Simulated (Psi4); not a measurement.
# M06-2X/def2-TZVP run of SiH3Br (SMILES [SiH3]Br)

Aim: the energy change on altering one bond length of SiH3Br at M06-2X/def2-TZVP, from 2 runs. 

Program for the calculation: Psi4 1.11.

1 further run of the same task is left out (set aside as unsound or not needed).

## 1. The molecule

The species is SiH3Br (5 atoms), meant as a singlet with charge 0. As SMILES, `[SiH3]Br`. The shape is that of a PBE0-D4/def2-TZVP optimisation.

Bond lengths: Si1–Br2 2.219 Å, Si1–H3 1.481 Å, Si1–H4 1.481 Å, Si1–H5 1.481 Å. Angles: Br2–Si1–H3 108.4°, Br2–Si1–H4 108.4°, Br2–Si1–H5 108.4°, H3–Si1–H4 110.5°, H3–Si1–H5 110.5°, H4–Si1–H5 110.5°.

## 2. A single-point energy at M06-2X/def2-TZVP

job.in reads:

```
memory 2200 mb

molecule m {
  0 1
  Si    -0.27858343     0.10601364    -0.08167396
  Br     3.50170030    -1.33250258     1.02659372
  H     -2.01170795    -0.19874250     2.09353309
  H     -1.18211818    -1.38205120    -2.27196103
  H     -0.02930965     2.80730154    -0.76649181
  units bohr
  symmetry c1
  no_reorient
  no_com
}

set puream true
set e_convergence 1e-09
set d_convergence 1e-08
set scf_type pk
set dft_radial_points 99
set dft_spherical_points 590

result, w = energy("m06-2x/def2-TZVP", return_wfn=True)
oeprop(w, "MAYER_INDICES", "WIBERG_LOWDIN_INDICES", "LOWDIN_CHARGES")
print_variables()
```

The run is started by

```bash
$ psi4 job.in job.out -n 1
```

job.out (excerpt; [...] marks lines left out):

```text
[...]
  Running in c1 symmetry.
[...]
  Nuclear repulsion =  150.830234156894988
[...]
  Multiplicity = 1
[...]
  Nalpha       = 26
  Nbeta        = 26
[...]
    Number of basis functions: 103
[...]
   @RKS iter   1: -2865.22402250832465   -1.56379e+00   1.36743e-02 ADIIS/DIIS
[...]
   @RKS iter  10: -2865.50611093425914   -7.27596e-12   4.04968e-09 DIIS
[...]
    Orbital Energies [Eh]
    ---------------------
    Doubly Occupied:
       1A   -485.368281     2A    -67.046656     3A    -63.354164
       4A    -57.172964     5A    -57.171559     6A    -57.171559
       7A     -9.020597     8A     -6.842477     9A     -6.837079
      10A     -6.837079    11A     -5.584930    12A     -3.896658
      13A     -3.894192    14A     -3.894192    15A     -2.876242
      16A     -2.874200    17A     -2.874200    18A     -2.869180
      19A     -2.869178    20A     -0.863908    21A     -0.620907
      22A     -0.438974    23A     -0.438973    24A     -0.424156
      25A     -0.354677    26A     -0.354676
[...]
  @RKS Final Energy: -2865.50611093425914
   => Energetics <=
    Nuclear Repulsion Energy =            150.8302341568949885
    One-Electron Energy =               -4286.5810457622319518
    Two-Electron Energy =                1323.7053382436001812
    DFT Exchange-Correlation Energy =     -53.4606375725224225
    Empirical Dispersion Energy =           0.0000000000000000
    VV10 Nonlocal Energy =                  0.0000000000000000
    Total Energy =                      -2865.5061109342591408
[...]
 Multipole Moments:
 ------------------------------------------------------------------------------------
     Multipole            Electronic (a.u.)      Nuclear  (a.u.)        Total (a.u.)
 ------------------------------------------------------------------------------------
 L = 1.  Multiply by 2.5417464519 to convert [e a0] to [Debye]
 Dipole X            :       -115.9465892          115.4362067           -0.5103825
 Dipole Y            :         44.1210991          -43.9268915            0.1942076
 Dipole Z            :        -33.9920457           33.8424250           -0.1496207
 Magnitude           :                                                    0.5662096
[...]
```

Wall time 14 s (1 thread of AMD EPYC 9R45 (Zen 5), shared host); peak memory 1 GiB.

## 3. The distorted shape: energy and gradient at M06-2X/def2-TZVP

brh3si.xyz reads:

```xyz
5
BrH3Si
Si    -0.003994     0.292314     0.304465
Br     1.996446    -0.468916     0.890935
H     -0.921124     0.131044     1.455535
H     -0.625550    -0.731350    -1.202270
H      0.127916     1.721774    -0.057925
```

calc.py reads:

```python
import psi4

psi4.set_memory(2200000000)
psi4.set_num_threads(1)
psi4.set_output_file('run.log', False)

with open('brh3si.xyz') as f:
    atoms = ''.join(f.readlines()[2:])
mol = psi4.geometry('0 1\n' + atoms + 'symmetry c1')

options = {'basis': 'def2-TZVP', 'puream': True, 'e_convergence': 1e-09, 'd_convergence': 1e-08, 'scf_type': 'pk', 'dft_radial_points': 99, 'dft_spherical_points': 590}
psi4.set_options(options)

e_tot, wfn = psi4.gradient('m06-2x', molecule=mol, return_wfn=True)
psi4.oeprop(wfn, 'LOWDIN_CHARGES', 'DIPOLE', 'MULLIKEN_CHARGES', title='M06-2X')
print('gradient / Eh bohr^-1')
print(e_tot.np.round(6))
print(f'energy = {wfn.energy():.10f} Eh')
for k, v in sorted(psi4.core.scalar_variables().items()):
    print(f'{k:45s} {v:18.10f}')
```

The run is started by

```bash
$ python calc.py
```

run.log (excerpt; [...] marks lines left out):

```text
[...]
  Running in c1 symmetry.
[...]
  Nuclear repulsion =  149.011603674452971
[...]
  Multiplicity = 1
[...]
  Nalpha       = 26
  Nbeta        = 26
[...]
    Number of basis functions: 103
[...]
   @RKS iter   1: -2865.18112658732207   -1.62616e+00   1.36831e-02 DIIS/ADIIS
[...]
   @RKS iter  10: -2865.46624541008168   -1.72804e-11   7.55353e-09 DIIS
[...]
  @RKS Final Energy: -2865.46624541008168
   => Energetics <=
    Nuclear Repulsion Energy =            149.0116036744529708
    One-Electron Energy =               -4282.5650391296185262
    Two-Electron Energy =                1321.5065623302348286
    DFT Exchange-Correlation Energy =     -53.4193722851514536
    Empirical Dispersion Energy =           0.0000000000000000
    VV10 Nonlocal Energy =                  0.0000000000000000
    Total Energy =                      -2865.4662454100821378
[...]
  -Total Gradient:
     Atom            X                  Y                   Z
    ------   -----------------  -----------------  -----------------
       1        0.021379257909     0.030517379534     0.046891267469
       2        0.001044428638    -0.000031572017     0.000690449853
       3       -0.001759878829     0.001192815901     0.004449152431
       4       -0.021254564741    -0.036445590978    -0.053037779706
       5        0.000608035008     0.004781412331     0.001034060774
[...]
 Multipole Moments:
 ------------------------------------------------------------------------------------
     Multipole            Electronic (a.u.)      Nuclear  (a.u.)        Total (a.u.)
 ------------------------------------------------------------------------------------
 L = 1.  Multiply by 2.5417464519 to convert [e a0] to [Debye]
 Dipole X            :          9.8349605          -10.2157535           -0.3807929
 Dipole Y            :         -3.2982424            3.5998904            0.3016479
 Dipole Z            :          3.3502523           -3.2971475            0.0531048
 Magnitude           :                                                    0.4886869
[...]
```

On the terminal:

```text
gradient / Eh bohr^-1
[[ 2.1379e-02  3.0517e-02  4.6891e-02]
 [ 1.0440e-03 -3.2000e-05  6.9000e-04]
 [-1.7600e-03  1.1930e-03  4.4490e-03]
 [-2.1255e-02 -3.6446e-02 -5.3038e-02]
 [ 6.0800e-04  4.7810e-03  1.0340e-03]]
energy = -2865.4662454101 Eh
CURRENT ENERGY                                  -2865.4662454101
CURRENT REFERENCE ENERGY                        -2865.4662454101
DD SOLVATION ENERGY                                 0.0000000000
DFT FUNCTIONAL TOTAL ENERGY                     -2865.4662454101
DFT TOTAL ENERGY                                -2865.4662454101
DFT VV10 ENERGY                                     0.0000000000
DFT XC ENERGY                                     -53.4193722852
GRID ELECTRONS ALPHA                               25.9999998758
GRID ELECTRONS BETA                                25.9999998758
GRID ELECTRONS TOTAL                               51.9999997516
NUCLEAR REPULSION ENERGY                          149.0116036745
ONE-ELECTRON ENERGY                             -4282.5650391296
PCM POLARIZATION ENERGY                             0.0000000000
PE ENERGY                                           0.0000000000
SCF ITERATION ENERGY                            -2865.4662454101
SCF ITERATIONS                                     10.0000000000
SCF TOTAL ENERGY                                -2865.4662454101
TWO-ELECTRON ENERGY                              1321.5065623302
XC GRID RADIAL POINTS                              99.0000000000
XC GRID SPHERICAL POINTS                          590.0000000000
XC GRID TOTAL POINTS                           277915.0000000000
```

Wall time 19 s (1 thread of AMD EPYC 9R45 (Zen 5), shared host); peak memory 1 GiB.

## 4. Results

Level: M06-2X/def2-TZVP.

```
                                                          quantity           value
                                         first shape: total energy  -2865.50611 Eh
                                        first shape: dipole moment          1.44 D
                                          first shape: HOMO energy        -9.65 eV
                                          first shape: LUMO energy         0.51 eV
                                        first shape: HOMO–LUMO gap        10.16 eV
                                     distorted shape: total energy  -2865.46625 Eh
                                    distorted shape: dipole moment          1.24 D
                                      distorted shape: HOMO energy        -9.37 eV
                                      distorted shape: LUMO energy         0.16 eV
                                    distorted shape: HOMO–LUMO gap         9.52 eV
                         distorted shape: largest force on an atom      3.485 eV/Å
energy change with the Si1–H4 bond stretched from 1.481 to 1.925 Å        1.085 eV
```

With the Si1–H4 bond stretched from 1.481 to 1.925 Å the energy rises by 1.08 eV (25 kcal/mol). The first shape isn't relaxed at this level, so the change isn't measured from a minimum.
